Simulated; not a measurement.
# CH2BrGeO2: the cost of one run

Program: the Python package of the program. Level of theory: B3LYP/def2-SVP. These are calculated values, not measurements.

## Step 1: Starting point

Bond lengths: O1–C2 1.258 Å, C2–O3 1.388 Å, C2–Ge4 1.917 Å, Ge4–Br5 2.328 Å, Ge4–H6 1.550 Å, Ge4–H7 1.550 Å. Angles: O1–C2–O3 120.0°, O1–C2–Ge4 120.0°, O3–C2–Ge4 120.0°, C2–Ge4–Br5 109.4°, C2–Ge4–H6 109.5°, C2–Ge4–H7 109.5°, Br5–Ge4–H6 109.5°, Br5–Ge4–H7 109.5°, H6–Ge4–H7 109.5°.

No structure file is read: the coordinates are typed or built in the script.

## Step 2: The code

run_bde.py reads:

```python
# -*- coding: utf-8 -*-
"""X-H bond energies of CH2BrGeO2(-) without relaxation."""

import dft as az

BASIS = "def2-SVP"
FUNCTIONAL = "B3LYP"


def energy(molecule, charge=0, unpaired=0):
    calc = (
        molecule.calculation()
        .basis(gaussian=BASIS)
        .functional(FUNCTIONAL)
    )
    if charge:
        calc = calc.charge(charge)
    if unpaired:
        calc = calc.spin("collinear", total=unpaired)
    report = calc.run(threads=1, backend="cpu").report
    if report["published_state_doubts"]:
        print("  doubts:", report["published_state_doubts"])
    return report["free_energy_ev"]

def without(molecule, index):
    rest = az.Crystal.molecule()
    for i, site in enumerate(molecule.cartesian_sites):
        if i != index:
            rest = rest.atom(site.symbol, site.position_ang)
    return rest


def main():
    geometry_ang = [
        ("O", (-1.6432, 0.8102, 1.0434)),
        ("C", (-1.1532, 0.1827, 0.0695)),
        ("O", (-1.9506, -0.1407, -1.0196)),
        ("Ge", (0.7098, -0.2678, 0.0597)),
        ("Br", (1.9187, 1.4707, -0.9065)),
        ("H", (0.9228, -1.5651, -0.7613)),
        ("H", (1.1957, -0.49, 1.5148)),
    ]
    system = az.Crystal.molecule()
    for symbol, xyz in geometry_ang:
        system = system.atom(symbol, xyz)

    whole = energy(system, -1)
    hydrogen = energy(az.Crystal.molecule().atom("H", (0, 0, 0)), 0, 1)
    print(f"E(molecule) = {whole:.5f} eV, E(H) = {hydrogen:.5f} eV")
    for index in [6]:
        radical = energy(without(system, index), -1, 1)
        print(f"H{index}: homolysis {96.485332 * (radical + hydrogen - whole):.1f} kJ/mol")
        anion = energy(without(system, index), -2)
        print(f"H{index}: loss of a proton {96.485332 * (anion - whole):.1f} kJ/mol")


if __name__ == "__main__":
    main()
```

## Step 3: The input behind the calls

The engine receives this input (first run):

```yaml
crystal:
  periodic: [false, false, false]
  atoms:
    - { symbol: O, position_ang: [-1.6432, 0.8102, 1.0434] }
    - { symbol: C, position_ang: [-1.1532, 0.1827, 0.0695] }
    - { symbol: O, position_ang: [-1.9506, -0.1407, -1.0196] }
    - { symbol: Ge, position_ang: [0.7098, -0.2678, 0.0597] }
    - { symbol: Br, position_ang: [1.9187, 1.4707, -0.9065] }
    - { symbol: H, position_ang: [0.9228, -1.5651, -0.7613] }
    - { symbol: H, position_ang: [1.1957, -0.49, 1.5148] }
basis:
  gaussian:
    orbitals: def2-SVP
hamiltonian:
  xc: b3lyp
total_charge: -1.0
```

## Step 4: Running it

Command:

```
$ python run_bde.py
```

What time and memory should one allow on 1 thread of Arm Neoverse V2, shared host?

About 17 s, with a peak of 0.46 GiB.
